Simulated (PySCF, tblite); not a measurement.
# C₁₂H₄₈Si₃₄: electronic excitations, NMR shifts, part 2 of 2

tblite 0.8.0 and PySCF 2.14.0. Atoms count from 0. The steps go on from the part before.

## (4) NMR shifts: GIAO KT2/pcSseg-1

What the job is given:

```
{"job": {"kind": "nmr", "basis": "pcSseg-1", "pop": false, "xc": "KT2"}, "charge": 0, "multiplicity": 1}
Si    -3.613512    -1.043551    -0.359026
Si    -0.831410    -3.843553    -0.422618
Si    -0.761793    -1.055373    -3.132114
Si    -0.873779    -1.046900     2.273258
Si    -2.182938    -2.449671     0.894016
Si    -0.833687     1.660977    -0.439755
Si    -2.174268     0.199236    -1.744674
Si    -3.563444     1.564307     2.386439
Si    -2.206827     2.898249     0.999738
Si    -2.191149     0.208848     3.716223
Si    -4.973321     0.264090     1.023844
Si     1.915718    -1.139443    -0.461636
Si     1.965995    -3.820173    -3.203833
Si     4.669349    -1.045229    -3.264422
Si     3.299565    -2.460662    -4.548847
Si     0.543099    -2.555414    -1.824580
Si     2.042432    -1.078847    -5.980806
Si     4.677705    -1.081983     2.326312
Si     3.307511    -2.365686     0.949433
Si     6.069395     0.277959    -4.575875
Si     1.943311     4.355479    -0.426202
Si     4.644786     1.569678    -0.371711
Si     1.930454     1.655926    -3.218843
Si     3.356458     2.921261    -4.594263
Si     3.319039     0.263076    -1.827457
Si     0.634773     0.175297    -4.559233
Si     0.619429     2.979232    -1.759726
Si     4.734511     1.609022    -5.954252
Si     3.388958     0.281802    -7.331543
Si     6.019591     0.250365     0.963202
Si     1.993633     1.568580     2.275706
Si     3.265565     2.982032     0.899260
Si     3.312405     0.251241     3.665132
Si     0.553520     0.265325     0.934749
H     -4.444643    -1.889007    -1.245286
H     -1.629636    -4.803560    -1.204043
H      0.008441    -4.710783     0.421017
H     -1.608016    -1.914896    -3.991398
H      0.063911    -1.907665     3.033935
H     -3.006254     1.050808    -2.622538
H     -3.017131     3.845158     0.216655
H     -1.346099     3.782861     1.803151
H     -2.969078    -0.640205     4.632487
H     -1.344557     1.009173     4.614752
H     -5.895122    -0.558400     1.823848
H     -5.881531     1.111276     0.234019
H      2.803078    -4.699438    -2.371056
H      1.193963    -4.770193    -4.022290
H      5.480516    -1.896281    -2.365386
H      4.171907    -3.293259    -5.407470
H      1.212331    -1.945374    -6.844139
H      5.531502    -1.929597     3.185560
H      4.089079    -3.283799     0.107667
H      2.447320    -3.265905     1.732614
H      7.042539    -0.505089    -5.352176
H      6.924664     1.109975    -3.715977
H      2.755907     5.271720    -1.239532
H      1.116354     5.258420     0.388643
H      5.455777     2.421327    -1.271115
H      4.176701     3.781668    -3.724639
H      2.594348     3.890988    -5.395445
H     -0.215774     1.018589    -5.428267
H     -0.240410     3.812455    -2.632314
H      5.601982     2.457159    -6.799615
H      4.203246    -0.507448    -8.269621
H      2.578881     1.112488    -8.235770
H      6.892318    -0.573170     0.114529
H      6.961777     1.050959     1.760007
H      1.079208     2.418249     3.073643
H      4.128399     3.816251     1.764540
H      2.447782    -0.570727     4.524923
H      4.096569     1.048710     4.620194
C     -4.645912     2.691981     3.463212
C     -4.714901     2.547064     4.845164
C     -5.507677     3.377886     5.616097
C     -6.251803     4.378292     5.014101
C     -6.196530     4.538772     3.638957
C     -5.402932     3.703027     2.876510
H     -4.134988     1.769886     5.325850
H     -5.545535     3.246297     6.688430
H     -6.871009     5.030205     5.613252
H     -6.774512     5.318320     3.162849
H     -5.365138     3.836147     1.803173
C     -3.270584    -3.523941     2.018126
C     -4.585299    -3.831574     1.683028
C     -5.365222    -4.634740     2.493833
C     -4.840751    -5.152458     3.666397
C     -3.532640    -4.860745     4.016388
C     -2.761347    -4.056668     3.198241
H     -5.002823    -3.432124     0.768797
H     -6.384123    -4.859403     2.211439
H     -5.446652    -5.781776     4.302246
H     -3.114984    -5.263242     4.928551
H     -1.740185    -3.835197     3.479302
```

With the program's defaults for keys left out, this is: GIAO KT2/pcSseg-1 NMR shielding, non-relativistic, gas phase.

Standard output:

```text
start: PBE on a coarse grid of 90996 points
cycle   1  E = -10322.9498584870  dE =  4.176e+00  |g| = 8.544e-01  |ddm| = 1.067e+01
cycle   2  E = -10322.6393654472  dE =  3.105e-01  |g| = 1.330e+00  |ddm| = 3.275e+00
cycle   3  E = -10323.1097740550  dE = -4.704e-01  |g| = 3.528e-01  |ddm| = 3.015e+00
cycle   4  E = -10323.1351793383  dE = -2.541e-02  |g| = 2.251e-01  |ddm| = 1.233e+00
cycle   5  E = -10323.1521292347  dE = -1.695e-02  |g| = 4.656e-02  |ddm| = 5.675e-01
cycle   6  E = -10323.1524790897  dE = -3.499e-04  |g| = 3.500e-02  |ddm| = 1.791e-01
cycle   7  E = -10323.1528821669  dE = -4.031e-04  |g| = 8.904e-03  |ddm| = 8.793e-02
final grid: 701887 points
cycle   8  E = -10424.5960326491  dE = -1.760e-01  |g| = 7.509e-01  |ddm| = 2.425e+00
cycle   9  E = -10424.6027436097  dE = -6.711e-03  |g| = 4.217e-01  |ddm| = 1.005e+00
cycle  10  E = -10424.5941907685  dE =  8.553e-03  |g| = 2.982e-01  |ddm| = 1.124e+00
cycle  11  E = -10424.6263667127  dE = -3.218e-02  |g| = 4.848e-02  |ddm| = 7.759e-01
cycle  12  E = -10424.6272010061  dE = -8.343e-04  |g| = 1.051e-02  |ddm| = 1.239e-01
cycle  13  E = -10424.6272303302  dE = -2.932e-05  |g| = 4.408e-03  |ddm| = 3.210e-02
cycle  14  E = -10424.6272369077  dE = -6.578e-06  |g| = 1.264e-03  |ddm| = 1.160e-02
cycle  15  E = -10424.6272431835  dE = -6.276e-06  |g| = 6.738e-04  |ddm| = 3.558e-03
cycle  16  E = -10424.6272375212  dE =  5.662e-06  |g| = 1.900e-04  |ddm| = 1.654e-03
cycle  17  E = -10424.6272415048  dE = -3.984e-06  |g| = 5.902e-05  |ddm| = 5.279e-04
converged SCF energy = -10424.6272415048

GIAO shielding tensors (ppm)
atom      isotropic    diamagn.    paramagn.     s11        s22        s33       span
  0 Si     466.236     889.087    -422.851    443.051    475.451    480.207     37.156
  1 Si     451.112     886.820    -435.708    428.667    431.209    493.460     64.792
  2 Si     460.474     883.035    -422.561    440.743    467.488    473.192     32.448
  3 Si     463.030     888.550    -425.520    430.084    476.305    482.701     52.617
  4 Si     422.217     889.696    -467.480    373.621    419.943    473.086     99.465
  5 Si     457.236     883.608    -426.372    439.352    458.252    474.104     34.752
  6 Si     453.952     884.203    -430.251    426.953    460.482    474.422     47.469
  7 Si     429.887     891.892    -462.005    376.982    419.196    493.483    116.501
  8 Si     458.230     889.536    -431.306    424.524    455.727    494.439     69.915
  9 Si     472.676     891.268    -418.591    450.911    465.748    501.371     50.460
 10 Si     457.061     889.337    -432.276    430.442    446.303    494.438     63.995
 11 Si     439.474     881.283    -441.809    419.474    442.168    456.780     37.306
 12 Si     460.778     885.244    -424.466    443.503    448.620    490.209     46.706
 13 Si     466.541     886.804    -420.262    445.518    473.618    480.487     34.969
 14 Si     471.475     885.038    -413.563    462.931    472.111    479.383     16.452
 15 Si     459.373     883.871    -424.498    444.542    463.372    470.206     25.664
 16 Si     466.524     886.550    -420.025    447.140    473.676    478.757     31.618
 17 Si     483.660     886.572    -402.912    468.549    483.647    498.785     30.236
 18 Si     470.628     887.510    -416.882    446.792    466.936    498.157     51.365
 19 Si     466.947     886.346    -419.400    445.664    461.791    493.386     47.722
 20 Si     469.687     886.489    -416.802    443.571    470.810    494.680     51.108
 21 Si     467.676     886.507    -418.831    448.652    476.658    477.718     29.066
 22 Si     454.208     883.232    -429.024    432.726    457.638    472.260     39.534
 23 Si     462.365     886.666    -424.302    436.122    458.439    492.532     56.410
 24 Si     440.835     882.546    -441.710    425.671    439.425    457.410     31.739
 25 Si     452.948     884.182    -431.234    423.110    462.864    472.869     49.759
 26 Si     457.898     883.829    -425.931    436.437    462.884    474.373     37.935
 27 Si     480.574     886.544    -405.970    464.012    483.254    494.456     30.444
 28 Si     462.347     885.363    -423.017    438.236    460.406    488.398     50.162
 29 Si     469.200     886.317    -417.117    451.871    463.834    491.897     40.026
 30 Si     467.867     886.435    -418.569    450.467    474.906    478.227     27.760
 31 Si     471.242     885.737    -414.495    461.919    472.497    479.311     17.392
 32 Si     469.278     886.466    -417.188    450.439    465.204    492.192     41.752
 33 Si     443.332     882.191    -438.859    426.956    440.046    462.993     36.036
 34 H       26.881      35.810      -8.928     22.686     24.615     33.343     10.657
 35 H       27.544      33.786      -6.242     22.680     26.600     33.350     10.670
 36 H       27.230      33.923      -6.693     23.846     26.394     31.450      7.605
 37 H       26.953      33.915      -6.962     22.400     25.736     32.724     10.324
 38 H       26.462      37.109     -10.647     22.080     26.411     30.896      8.816
 39 H       26.728      34.385      -7.657     22.351     25.499     32.334      9.984
 40 H       27.422      36.188      -8.766     21.917     26.834     33.516     11.599
 41 H       27.317      36.216      -8.899     22.828     28.021     31.101      8.273
 42 H       27.584      36.214      -8.630     22.456     26.831     33.466     11.010
 43 H       27.373      36.120      -8.746     22.718     26.912     32.489      9.771
 44 H       27.609      34.597      -6.988     22.885     26.954     32.989     10.104
 45 H       27.400      34.285      -6.884     23.426     25.115     33.661     10.235
 46 H       27.248      32.193      -4.945     23.899     25.683     32.161      8.262
 47 H       27.541      31.844      -4.303     22.968     25.575     34.081     11.113
 48 H       26.814      34.207      -7.393     22.972     25.952     31.519      8.547
 49 H       27.235      33.247      -6.012     22.725     24.333     34.649     11.924
 50 H       27.137      32.633      -5.496     22.388     25.175     33.850     11.462
 51 H       27.359      31.585      -4.227     22.858     23.338     35.880     13.022
 52 H       27.181      35.054      -7.873     23.241     26.259     32.043      8.802
 53 H       27.104      34.072      -6.968     22.965     26.456     31.892      8.926
 54 H       27.517      31.667      -4.151     23.344     24.259     34.947     11.603
 55 H       27.316      31.882      -4.566     22.924     26.667     32.358      9.434
 56 H       27.343      33.516      -6.173     23.235     25.136     33.659     10.424
 57 H       27.368      32.880      -5.513     23.072     25.715     33.316     10.244
 58 H       26.846      36.029      -9.183     22.937     25.303     32.298      9.362
 59 H       27.204      33.211      -6.008     22.973     27.092     31.546      8.574
 60 H       27.535      32.113      -4.578     22.878     25.858     33.868     10.990
 61 H       26.733      33.852      -7.119     22.522     25.633     32.043      9.521
 62 H       26.993      33.751      -6.758     23.085     25.287     32.608      9.523
 63 H       27.425      30.495      -3.070     22.983     23.345     35.946     12.963
 64 H       27.438      30.750      -3.311     23.653     23.971     34.691     11.038
 65 H       27.379      30.485      -3.106     23.693     24.443     34.001     10.307
 66 H       27.294      32.641      -5.347     22.945     26.204     32.734      9.789
 67 H       27.518      31.768      -4.251     23.389     24.164     35.000     11.612
 68 H       26.894      35.319      -8.425     22.930     25.688     32.063      9.133
 69 H       27.213      33.609      -6.395     23.015     24.101     34.524     11.509
 70 H       27.205      32.899      -5.694     22.625     26.566     32.425      9.800
 71 H       27.500      32.528      -5.029     23.390     24.156     34.952     11.562
 72 C       54.153     268.494    -214.341    -26.977     12.912    176.523    203.500
 73 C       56.294     251.927    -195.634    -47.314     51.941    164.253    211.567
 74 C       62.353     247.399    -185.046    -39.219     54.454    171.824    211.042
 75 C       61.262     252.527    -191.264    -38.353     47.369    174.771    213.123
 76 C       62.382     248.756    -186.375    -39.959     54.983    172.122    212.081
 77 C       54.901     253.094    -198.193    -49.892     47.283    167.311    217.203
 78 H       24.463      35.169     -10.707     18.705     22.124     32.559     13.853
 79 H       24.437      25.046      -0.609     20.360     24.535     28.415      8.055
 80 H       24.384      19.696       4.688     20.660     25.949     26.542      5.882
 81 H       24.323      25.822      -1.499     20.231     24.504     28.234      8.002
 82 H       24.142      36.682     -12.540     19.015     21.197     32.213     13.199
 83 C       53.604     269.001    -215.397    -27.873      9.527    179.159    207.032
 84 C       55.570     254.374    -198.804    -48.013     47.933    166.789    214.802
 85 C       62.177     249.953    -187.776    -39.616     53.923    172.224    211.840
 86 C       61.110     254.388    -193.277    -38.306     46.875    174.763    213.069
 87 C       61.911     250.643    -188.732    -40.922     54.451    172.204    213.126
 88 C       55.013     256.136    -201.122    -48.714     46.519    167.235    215.948
 89 H       24.243      36.912     -12.669     19.294     21.409     32.026     12.731
 90 H       24.316      26.397      -2.080     20.353     24.319     28.277      7.924
 91 H       24.318      22.436       1.881     20.648     25.681     26.624      5.975
 92 H       24.233      28.821      -4.587     20.225     24.086     28.389      8.164
 93 H       24.037      38.589     -14.552     19.148     21.167     31.795     12.647
```

It took 1.7 min on 8 threads of Arm Neoverse V2, shared host; peak memory 5.2 GiB.

Shifts follow as δ = σ(reference) − σ, with reference shieldings (ppm) from runs at the same level and on the same kind of geometry: ¹H TMS 31.62, ¹³C TMS 185.6, ²⁹Si TMS 357.4. The references are single molecules in the gas phase.

```csv
atoms,environment,σ (ppm),δ (ppm)
C83,"carbon bonded to 2 C, Si",53.6,132.0
C72,"carbon bonded to 2 C, Si",54.2,131.4
C77,"carbon bonded to 2 C, H",54.9,130.7
C88,"carbon bonded to 2 C, H",55.0,130.6
C84,"carbon bonded to 2 C, H",55.6,130.0
C73,"carbon bonded to 2 C, H",56.3,129.3
C86,"carbon bonded to 2 C, H",61.1,124.5
C75,"carbon bonded to 2 C, H",61.3,124.3
C87,"carbon bonded to 2 C, H",61.9,123.7
C85,"carbon bonded to 2 C, H",62.2,123.4
C74,"carbon bonded to 2 C, H",62.4,123.2
C76,"carbon bonded to 2 C, H",62.4,123.2
H93,hydrogen on a carbon bonded to 2 C,24.04,7.59
H82,hydrogen on a carbon bonded to 2 C,24.14,7.48
H92,hydrogen on a carbon bonded to 2 C,24.23,7.39
H89,hydrogen on a carbon bonded to 2 C,24.24,7.38
H90,hydrogen on a carbon bonded to 2 C,24.32,7.31
H91,hydrogen on a carbon bonded to 2 C,24.32,7.31
H81,hydrogen on a carbon bonded to 2 C,24.32,7.30
H80,hydrogen on a carbon bonded to 2 C,24.38,7.24
H79,hydrogen on a carbon bonded to 2 C,24.44,7.19
H78,hydrogen on a carbon bonded to 2 C,24.46,7.16
H38,hydrogen on a silicon bonded to 3 Si,26.46,5.16
H39,hydrogen on a silicon bonded to 3 Si,26.73,4.89
H61,hydrogen on a silicon bonded to 3 Si,26.73,4.89
H48,hydrogen on a silicon bonded to 3 Si,26.81,4.81
H58,hydrogen on a silicon bonded to 3 Si,26.85,4.78
H34,hydrogen on a silicon bonded to 3 Si,26.88,4.74
H68,hydrogen on a silicon bonded to 3 Si,26.89,4.73
H37,hydrogen on a silicon bonded to 3 Si,26.95,4.67
H62,hydrogen on a silicon bonded to 3 Si,26.99,4.63
H53,hydrogen on a silicon bonded to 2 Si,27.10,4.52
H50,hydrogen on a silicon bonded to 3 Si,27.14,4.49
H52,hydrogen on a silicon bonded to 2 Si,27.18,4.44
H59,hydrogen on a silicon bonded to 2 Si,27.20,4.42
H70,hydrogen on a silicon bonded to 2 Si,27.21,4.42
H69,hydrogen on a silicon bonded to 3 Si,27.21,4.41
H36,hydrogen on a silicon bonded to 2 Si,27.23,4.39
H49,hydrogen on a silicon bonded to 3 Si,27.24,4.39
H46,hydrogen on a silicon bonded to 2 Si,27.25,4.38
```

Ring of atoms Si0, Si1, Si2, Si4, Si6, Si15: NICS(0) -1.2, NICS(1) -1.0, NICS(1)zz 3.1 ppm (means of both faces).

Ring of atoms Si0, Si3, Si4, Si5, Si6, Si33: NICS(0) -1.3, NICS(1) -1.1, NICS(1)zz 0.1 ppm (means of both faces).

Ring of atoms Si0, Si3, Si4, Si7, Si9, Si10: NICS(0) -1.9, NICS(1) -1.7, NICS(1)zz 1.6 ppm (means of both faces).

## (5) Outcome

What follows sums up all 2 parts.

| quantity | value |
| --- | --- |
| lowest singlet (PBE/6-31G*) | 3.35 eV (370 nm), f = 0.000 |
| brightest single state of those computed | state 5, 3.63 eV, f = 0.027 |
| lowest triplet | 3.27 eV |
| surface potential, least and greatest | -0.49 V and 0.84 V |
| ¹³C shifts against TMS (KT2/pcSseg-1) | 132.0, 131.4, 130.7, 130.6, 130.0, 129.3, 124.5, 124.3, 123.7, 123.4, 123.2, 123.2 ppm |
| ¹H shifts against TMS (KT2/pcSseg-1) | 7.59, 7.48, 7.39, 7.38, 7.31, 7.31, 7.30, 7.24, 7.19, 7.16, 5.16, 4.89, 4.89, 4.81 ppm and more |
| ²⁹Si shifts against TMS (KT2/pcSseg-1) | -64.8, -72.5, -82.1, -83.4, -85.9, -93.7, -95.5, -96.5, -96.8, -99.6, -99.8, -100.5, -100.8, -102.0 ppm and more |

In words: The first singlet state (HOMO→LUMO 0.99) lies at 3.35 eV and is dark; of the 6 states computed, the strongest absorption comes from states 5 to 6 together at 3.63 eV (the last computed, so partners may be missing). The lowest triplet lies 0.09 eV below the lowest singlet (triplets in Tamm-Dancoff, singlets in full TDDFT). By nearest atom (PBE/6-31G*), the HOMO sits on Si11, Si33 about 7 % each and the LUMO on Si2, Si6, Si25 about 6 % each.
